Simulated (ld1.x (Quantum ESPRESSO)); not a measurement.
**Pseudopotential generation for Pd: ultrasoft, PBEsol**

Task: generate the file, and judge it by its errors in other configurations, its logarithmic derivatives, its ghosts and its cutoff.

The numbers are computed with ld1.x (Quantum ESPRESSO) 7.5 (PBEsol, scalar-relativistic, spin-unpolarised reference atom).

### 1 The atom and the settings

Typed settings, in words:

```json
{
 "element": "palladium (Pd, Z = 46)",
 "type": "ultrasoft",
 "frozen core": "[Ar] 3d10",
 "valence charge": "18",
 "reference configuration": "4s2 4p6 4d10 5s0",
 "partial waves": "4s (bound): rcut 1.65, rcutus 1.95 bohr; 5s (bound, empty): rcut 1.65, rcutus 1.95 bohr; 4p (bound): rcut 1.05, rcutus 1.30 bohr; 4p channel at -0.85 Ry: rcut 1.05, rcutus 1.30 bohr; 4d (bound): rcut 1.10, rcutus 1.35 bohr; 4d channel at 0.7 Ry: rcut 1.10, rcutus 1.35 bohr",
 "local potential": "all-electron potential smoothed inside 1.25 bohr (lloc = -1)",
 "core correction": "not asked for",
 "augmentation charge": "PSQ, inside the norm-conserving radii"
}
```

An earlier all-electron run gives the scale for the radii.

All-electron outer shells of the reference configuration (PBEsol, scalar-relativistic, ld1.x):

```csv
shell,level (eV),outermost node (bohr),outermost maximum (bohr)
3d,-325.50,–,0.28
4s,-85.25,0.45,0.85
4p,-51.14,0.46,0.91
4d,-4.05,0.45,1.10
5s,-3.30,1.15,2.67
5p,-0.23,1.32,4.47
```

### 2 Generation

Pd.in reads:

```
 &input
   title='Pd', zed=46., rel=1, dft='PBESOL', iswitch=3,
   config='[Kr] 4d10 5s0',
   nld=3, rlderiv=2.15, eminld=-8.0, emaxld=5.0, deld=0.04
 /
 &inputp
   pseudotype=3, tm=.true., lloc=-1, rcloc=1.25,
   nlcc=.false.,
   which_augfun='PSQ', rmatch_augfun_nc=.true.,
   file_pseudopw='Pd.UPF', file_wfcaegen='ae.wfc', file_wfcncgen='nc.wfc', file_beta='beta', file_chi='chi', file_wfcusgen='us.wfc'
 /
6
4S  1  0   2.00   0.00  1.65  1.95  0.0
5S  2  0   0.00   0.00  1.65  1.95  0.0
4P  2  1   6.00   0.00  1.05  1.30  0.0
4P  2  1   0.00  -0.85  1.05  1.30  0.0
4D  3  2  10.00   0.00  1.10  1.35  0.0
4D  3  2   0.00   0.70  1.10  1.35  0.0
 &test
   configts(1)='4s2 4p6 4d10 5s0'
 /
```

The run is started by

```bash
ld1.x < Pd.in > Pd.out
```

Output in Pd.out (without the banner and most projector matrices):

```text
     Program LD1 v.7.5
     --------------------------- All-electron run ----------------------------

     Pd
     scalar relativistic calculation

     atomic number is 46.00
     dft =PBESOL   lsd =0 sic =0 latt =0  beta=0.20 tr2=1.0E-14
     Exchange-correlation= PBESOL
                           (   1   4  10   8   0   0   0)
     mesh =1235 r(mesh) =  99.12271 a.u. xmin = -7.00 dx = 0.01250
     1 Ry =  13.60569312 eV, c = 137.03599908

     n l     nl                  e(Ry)          e(Ha)          e(eV)
     1 0     1S 1( 2.00)     -1775.1810      -887.5905    -24152.5680
     2 0     2S 1( 2.00)      -259.1910      -129.5955     -3526.4728
     2 1     2P 1( 6.00)      -232.4207      -116.2103     -3162.2446
     3 0     3S 1( 2.00)       -46.7061       -23.3530      -635.4688
     3 1     3P 1( 6.00)       -37.9083       -18.9542      -515.7688
     4 0     4S 1( 2.00)        -6.2656        -3.1328       -85.2473
     4 1     4P 1( 6.00)        -3.7588        -1.8794       -51.1404
     3 2     3D 1(10.00)       -23.9237       -11.9619      -325.4986
     4 2     4D 1(10.00)        -0.2977        -0.1488        -4.0500
     5 0     5S 1( 0.00)        -0.2423        -0.1211        -3.2962

     final scf error:  8.7E-15 reached in  26 iterations

     Etot =  -10086.867267 Ry,   -5043.433634 Ha, -137238.820611 eV

     Ekin =   10461.850967 Ry,    5230.925484 Ha,  142340.733761 eV
     Encl =  -24380.167815 Ry,  -12190.083908 Ha, -331709.081578 eV
     Eh   =    4114.305882 Ry,    2057.152941 Ha,   55977.983248 eV
     Exc  =    -282.856302 Ry,    -141.428151 Ha,   -3848.456042 eV

     normalization and overlap integrals

     s(1S/1S) =  1.000000  <r> =   0.0319  <r2> =    0.0014  r(max) =   0.0207
     s(2S/2S) =  1.000000  <r> =   0.1384  <r2> =    0.0226  r(max) =   0.1175
     s(2P/2P) =  1.000000  <r> =   0.1207  <r2> =    0.0178  r(max) =   0.0938
     s(3S/3S) =  1.000000  <r> =   0.3796  <r2> =    0.1648  r(max) =   0.3401
     s(3P/3P) =  1.000000  <r> =   0.3789  <r2> =    0.1668  r(max) =   0.3358
     s(4S/4S) =  1.000000  <r> =   0.9467  <r2> =    1.0170  r(max) =   0.8469
     s(4P/4P) =  1.000000  <r> =   1.0444  <r2> =    1.2538  r(max) =   0.9129
     s(3D/3D) =  1.000000  <r> =   0.3578  <r2> =    0.1527  r(max) =   0.2819
     s(4D/4D) =  1.000000  <r> =   1.5889  <r2> =    3.2425  r(max) =   1.1012
     s(5S/5S) =  1.000000  <r> =   3.4145  <r2> =   13.7121  r(max) =   2.6748

     ------------------------ End of All-electron run ------------------------

     --------------------- Generating US pseudopotential ---------------------

      Generating local potential from pseudized AE potential:
      Matching radius rcloc =   1.2500

      Local pseudo, rcloc= 1.248 Estimated cut-off energy=    16.35 Ry
      Wfc-us  4S rcutus= 1.957  Estimated cut-off energy=    15.20 Ry
      Wfc-us  5S rcutus= 1.957  Estimated cut-off energy=    30.91 Ry
      Wfc-us  4P rcutus= 1.312  Estimated cut-off energy=    47.42 Ry
      Wfc-us  4P rcutus= 1.312  Estimated cut-off energy=    62.93 Ry
      Wfc-us  4D rcutus= 1.345  Estimated cut-off energy=    62.54 Ry
      Wfc-us  4D rcutus= 1.345  Estimated cut-off energy=    65.33 Ry

     Q pseudized with Bessel functions
     Expected ecutrho=     322.9343 due to l1=  2   l2=  2

     ------------------- End of pseudopotential generation -------------------

     [... the all-electron block is printed once more ...]


     Computing logarithmic derivative in   2.14927
     Message from routine run_pseudo:
     Warning: convergence not achieved
     Computing logarithmic derivative in   2.14927
     Computing the partial wave expansion
     R is outside the sphere for l=    0 j= 0.00
     R is outside the sphere for l=    0 j= 0.00
     R is outside the sphere for l=    1 j= 0.00
     R is outside the sphere for l=    1 j= 0.00
     R is outside the sphere for l=    2 j= 0.00
     R is outside the sphere for l=    2 j= 0.00

     ---------------------- Testing the pseudopotential ----------------------

     Pd
     scalar relativistic calculation

     atomic number is 46.00   valence charge is 18.00
     dft =PBESOL   lsd =0 sic =0 latt =0  beta=0.20 tr2=1.0E-14
     mesh =1235 r(mesh) =  99.12271 xmin = -7.00 dx = 0.01250

     n l     nl             e AE (Ry)        e PS (Ry)    De AE-PS (Ry)
     1 0     4S   1( 2.00)       -6.26556       -6.26556       -0.00000
     2 1     4P   1( 6.00)       -3.75875       -3.75876        0.00001
     3 2     4D   1(10.00)       -0.29767       -0.29767        0.00000
     2 0     5S   1( 0.00)       -0.24226       -0.24226        0.00000

     eps = 8.0E-12  iter =201

     Etot =  -10086.867267 Ry,   -5043.433634 Ha, -137238.820611 eV
     Etotps =  -255.958696 Ry,    -127.979348 Ha,   -3482.495465 eV

     Ekin =      99.999485 Ry,      49.999743 Ha,    1360.562307 eV
     Encl =    -574.398044 Ry,    -287.199022 Ha,   -7815.083516 eV
     Ehrt =     225.650014 Ry,     112.825007 Ha,    3070.124844 eV
     Ecxc =     -25.053201 Ry,     -12.526601 Ha,    -340.866167 eV
     Epseu=      17.843050 Ry,       8.921525 Ha,     242.767067 eV

     ---------------------- End of pseudopotential test ----------------------
```

Wall time 2.9 s (1 thread, shared host). This counts the later configuration tests of the new file too.

Partial waves on a coarse radial grid (AE all-electron, PS pseudo):

```csv
r (bohr),4p AE,4p PS
0.098,0.3137,0.0431
0.195,-0.3663,0.1639
0.292,-0.5968,0.3435
0.390,-0.3155,0.5567
0.488,0.1467,0.7704
0.585,0.5673,0.9534
0.682,0.8694,1.0869
0.780,1.0451,1.1602
0.878,1.1126,1.1718
0.975,1.1027,1.1318
1.072,1.0442,1.0562
1.170,0.9572,0.9602
1.268,0.8579,0.8580
1.365,0.7573,0.7573
1.463,0.6595,0.6595
1.560,0.5699,0.5699
1.658,0.4882,0.4882
1.755,0.4166,0.4166
1.852,0.3539,0.3539
1.950,0.2991,0.2991
2.047,0.2525,0.2525
2.145,0.2123,0.2123
2.242,0.1784,0.1784
2.340,0.1495,0.1495
2.438,0.1251,0.1251
2.535,0.1047,0.1047
```

### 3 Transferability test

Pd.test.in reads:

```
 &input
   title='Pd', zed=46., rel=1, dft='PBESOL', iswitch=2,
   config='[Kr] 4d10 5s0'
 /
 &test
   file_pseudo='Pd.UPF', nconf=8,
   configts(1)='4s2 4p6 4d10 5s0',
   configts(2)='4s2 4p6 4d9 5s0',
   configts(3)='4s2 4p6 4d8 5s0',
   configts(4)='4s2 4p6 4d7 5s0',
   configts(5)='4s2 4p6 4d9 5s1',
   configts(6)='4s2 4p5 4d10 5s0',
   configts(7)='4s2 4p6 4d6 5s0',
   configts(8)='4s1 4p6 4d10 5s0'
 /
```

The run is started by

```bash
ld1.x < Pd.test.in > Pd.test.out
```

Pd.test.out, the pseudopotential blocks, each with the warnings that came before it:

```text
     Warning: convergence not achieved
     ---------------------- Testing the pseudopotential ----------------------

     Pd
     scalar relativistic calculation

     atomic number is 46.00   valence charge is 18.00
     dft =PBESOL   lsd =0 sic =0 latt =0  beta=0.20 tr2=1.0E-14
     mesh =1235 r(mesh) =  99.12271 xmin = -7.00 dx = 0.01250

     n l     nl             e AE (Ry)        e PS (Ry)    De AE-PS (Ry)
     1 0     4S   1( 2.00)       -6.26556       -6.26556       -0.00000
     2 1     4P   1( 6.00)       -3.75875       -3.75876        0.00001
     3 2     4D   1(10.00)       -0.29767       -0.29767        0.00000
     2 0     5S   1( 0.00)       -0.24226       -0.24226        0.00000

     eps = 6.4E-11  iter =201

     Etot =  -10086.867267 Ry,   -5043.433634 Ha, -137238.820611 eV
     Etotps =  -255.958696 Ry,    -127.979348 Ha,   -3482.495465 eV

     Ekin =      99.999485 Ry,      49.999743 Ha,    1360.562307 eV
     Encl =    -574.398044 Ry,    -287.199022 Ha,   -7815.083516 eV
     Ehrt =     225.650014 Ry,     112.825007 Ha,    3070.124844 eV
     Ecxc =     -25.053201 Ry,     -12.526601 Ha,    -340.866167 eV
     Epseu=      17.843050 Ry,       8.921525 Ha,     242.767067 eV

     ---------------------- End of pseudopotential test ----------------------

     Warning: convergence not achieved
     ---------------------- Testing the pseudopotential ----------------------

     Pd
     [...]
     n l     nl             e AE (Ry)        e PS (Ry)    De AE-PS (Ry)
     1 0     4S   1( 2.00)       -7.09972       -7.09871       -0.00102
     2 1     4P   1( 6.00)       -4.58699       -4.58717        0.00018
     3 2     4D   1( 9.00)       -1.07438       -1.07432       -0.00006
     2 0     5S   1( 0.00)       -0.80812       -0.80812       -0.00001

     eps = 2.3E-12  iter =201

     Etot =  -10086.196958 Ry,   -5043.098479 Ha, -137229.700583 eV
     Etotps =  -255.288406 Ry,    -127.644203 Ha,   -3473.375704 eV
     dEtot_ae =       0.670310 Ry
     dEtot_ps =       0.670290 Ry,   Delta E=       0.000020 Ry

     [...]
     ---------------------- End of pseudopotential test ----------------------

     Warning: convergence not achieved
     ---------------------- Testing the pseudopotential ----------------------

     Pd
     [...]
     n l     nl             e AE (Ry)        e PS (Ry)    De AE-PS (Ry)
     1 0     4S   1( 2.00)       -8.11313       -8.11060       -0.00253
     2 1     4P   1( 6.00)       -5.58812       -5.58748       -0.00065
     3 2     4D   1( 8.00)       -2.00795       -2.00741       -0.00054
     2 0     5S   1( 0.00)       -1.48215       -1.48367        0.00152

     eps = 1.8E-10  iter =201

     Etot =  -10084.666889 Ry,   -5042.333444 Ha, -137208.882938 eV
     Etotps =  -253.758485 Ry,    -126.879242 Ha,   -3452.560068 eV
     dEtot_ae =       2.200378 Ry
     dEtot_ps =       2.200211 Ry,   Delta E=       0.000167 Ry

     [...]
     ---------------------- End of pseudopotential test ----------------------

     Warning: convergence not achieved
     ---------------------- Testing the pseudopotential ----------------------

     Pd
     [...]
     n l     nl             e AE (Ry)        e PS (Ry)    De AE-PS (Ry)
     1 0     4S   1( 2.00)       -9.25843       -9.25376       -0.00468
     2 1     4P   1( 6.00)       -6.71540       -6.71188       -0.00352
     3 2     4D   1( 7.00)       -3.05915       -3.05696       -0.00219
     2 0     5S   1( 0.00)       -2.23851       -2.24526        0.00675  !

     eps = 2.5E-10  iter =201

     Etot =  -10082.142347 Ry,   -5041.071174 Ha, -137174.534798 eV
     Etotps =  -251.234922 Ry,    -125.617461 Ha,   -3418.225246 eV
     dEtot_ae =       4.724920 Ry
     dEtot_ps =       4.723774 Ry,   Delta E=       0.001146 Ry

     [...]
     ---------------------- End of pseudopotential test ----------------------

     Warning: convergence not achieved
     ---------------------- Testing the pseudopotential ----------------------

     Pd
     [...]
     n l     nl             e AE (Ry)        e PS (Ry)    De AE-PS (Ry)
     1 0     4S   1( 2.00)       -6.51517       -6.51081       -0.00436
     2 1     4P   1( 6.00)       -3.99984       -3.99589       -0.00395
     3 2     4D   1( 9.00)       -0.49231       -0.49225       -0.00006
     2 0     5S   1( 1.00)       -0.32157       -0.32166        0.00009

     eps = 1.5E-11  iter =201

     Etot =  -10086.756224 Ry,   -5043.378112 Ha, -137237.309789 eV
     Etotps =  -255.847776 Ry,    -127.923888 Ha,   -3480.986322 eV
     dEtot_ae =       0.111043 Ry
     dEtot_ps =       0.110920 Ry,   Delta E=       0.000123 Ry

     [...]
     ---------------------- End of pseudopotential test ----------------------

     Warning: convergence not achieved
     ---------------------- Testing the pseudopotential ----------------------

     Pd
     [...]
     n l     nl             e AE (Ry)        e PS (Ry)    De AE-PS (Ry)
     1 0     4S   1( 2.00)       -7.20534       -7.20904        0.00370
     2 1     4P   1( 5.00)       -4.68098       -4.66937       -0.01162  !
     3 2     4D   1(10.00)       -1.13428       -1.13406       -0.00022
     2 0     5S   1( 0.00)       -0.81646       -0.82102        0.00456

     eps = 6.0E-13  iter =201

     Etot =  -10082.669565 Ry,   -5041.334783 Ha, -137181.707968 eV
     Etotps =  -251.764520 Ry,    -125.882260 Ha,   -3425.430792 eV
     dEtot_ae =       4.197702 Ry
     dEtot_ps =       4.194176 Ry,   Delta E=       0.003526 Ry

     [...]
     ---------------------- End of pseudopotential test ----------------------
```

2 tests gave no usable energy difference (4s2 4p6 4d6 5s0; 4s1 4p6 4d10 5s0); the test run stopped with "negative rho".

Energies count from the reference configuration 4s2 4p6 4d10 5s0; the error is all-electron less pseudo. A star marks tests that logged a warning.

| valence configuration | charge | ΔE all-electron (eV) | error AE − PS (meV) |
| --- | --- | --- | --- |
| 4s2 4p6 4d9 5s0 * | +1 | 9.120 | +0.3 |
| 4s2 4p6 4d8 5s0 * | +2 | 29.938 | +2.3 |
| 4s2 4p6 4d7 5s0 * | +3 | 64.286 | +16 |
| 4s2 4p6 4d9 5s1 * | 0 | 1.511 | +1.7 |
| 4s2 4p5 4d10 5s0 * | +1 | 57.113 | +48 |

### 4 Does it scatter like the atom?

Taken from the files of the generation run. The phase is arctan(r·u′/u) with u = r·R, unwrapped, with energies in Ry. A pole is an energy at which the radial function vanishes at the test radius. The pseudo phase is shifted by a multiple of π to meet the all-electron one at the reference energy. Levels narrower than the energy grid can be missing from the poles. Left out: s, where the overlap operator is not positive , so their phases aren't trusted. The last column is the largest difference on the grid between −1 and +1 Ry.

```tsv
channel	radius (bohr)	reference (Ry)	poles AE	poles PS	window around the reference with phases within 0.05 rad (Ry)	largest difference near zero (rad)
p	2.15	-3.76	-3.58	-3.58	the whole range	0.001
d	2.15	-0.30	0.42	0.42	the whole range	0.000
```

Phases (rad) along the scan:

```
E (Ry)    p AE    p PS    d AE    d PS
 -8.00   1.393   1.393   1.407   1.407
 -7.52   1.386   1.386   1.402   1.402
 -7.04   1.378   1.378   1.396   1.396
 -6.56   1.368   1.368   1.390   1.390
 -6.08   1.355   1.355   1.383   1.383
 -5.60   1.338   1.338   1.375   1.375
 -5.12   1.313   1.313   1.365   1.365
 -4.64   1.265   1.265   1.354   1.354
 -4.16   1.075   1.075   1.341   1.341
 -3.68  -1.474  -1.474   1.325   1.325
 -3.20  -1.708  -1.708   1.305   1.305
 -2.72  -1.768  -1.768   1.278   1.278
 -2.24  -1.806  -1.806   1.239   1.239
 -1.76  -1.843  -1.843   1.175   1.175
 -1.28  -1.882  -1.882   1.046   1.046
 -0.80  -1.931  -1.931   0.627   0.627
 -0.32  -1.998  -1.998  -0.896  -0.896
  0.16  -2.096  -2.096  -1.466  -1.466
  0.64  -2.255  -2.255  -1.629  -1.629
  1.12  -2.545  -2.546  -1.718  -1.718
  1.60  -3.072  -3.075  -1.789  -1.789
  2.08  -3.700  -3.704  -1.861  -1.861
  2.56  -4.104  -4.108  -1.951  -1.952
  3.04  -4.319  -4.322  -2.084  -2.086
  3.52  -4.444  -4.447  -2.316  -2.320
  4.00  -4.524  -4.527  -2.773  -2.784
  4.48  -4.580  -4.582  -3.483  -3.500
  4.96  -4.622  -4.625  -4.007  -4.019
```

### 5 Cutoff and ghost test in a Bessel basis

This step uses the generator's waves and projectors in a separate script. Basis: spherical Bessel functions vanishing at 20 bohr, q² up to the cutoff; potential fixed at the reference.

No cutoffs are read. The overlap operator is not positive in s (lowest eigenvalue -0.042), so the test is not defined there. The ghost test is not conclusive.

### 6 Outcome

| quantity | value |
| --- | --- |
| cutoffs | not determined |
| bound ghosts | not determined |
| largest test error (AE − PS) | +48 meV, for 4s2 4p5 4d10 5s0 (one of 6 tests with a warning) (2 tests unsolved) |
| largest phase difference near zero energy, channels read | 0.001 rad |
| lowest eigenvalue of the overlap (Bessel basis) | -0.042 (s) |
| density cutoff estimated by the generator | 323 Ry |

In words: The overlap operator is not positive definite in s, so a plane-wave run would break down once the basis is large enough. The worst unpolarised test, 4s2 4p5 4d10 5s0, is off by 48 meV on 57.1 eV; by total energies transferability rates as fair where solved. That test lies far up in energy; among those under 40 eV, nearer to bonding, the largest error is 2.3 meV. The test run broke off, so later configurations gave nothing; the verdict rests on few tests. No cutoffs are read. Ghosts could not be judged. Near zero energy the phases of the channels with partial waves that could be evaluated agree within 0.001 rad. These are tests on the free atom; a crystal test is still owed.
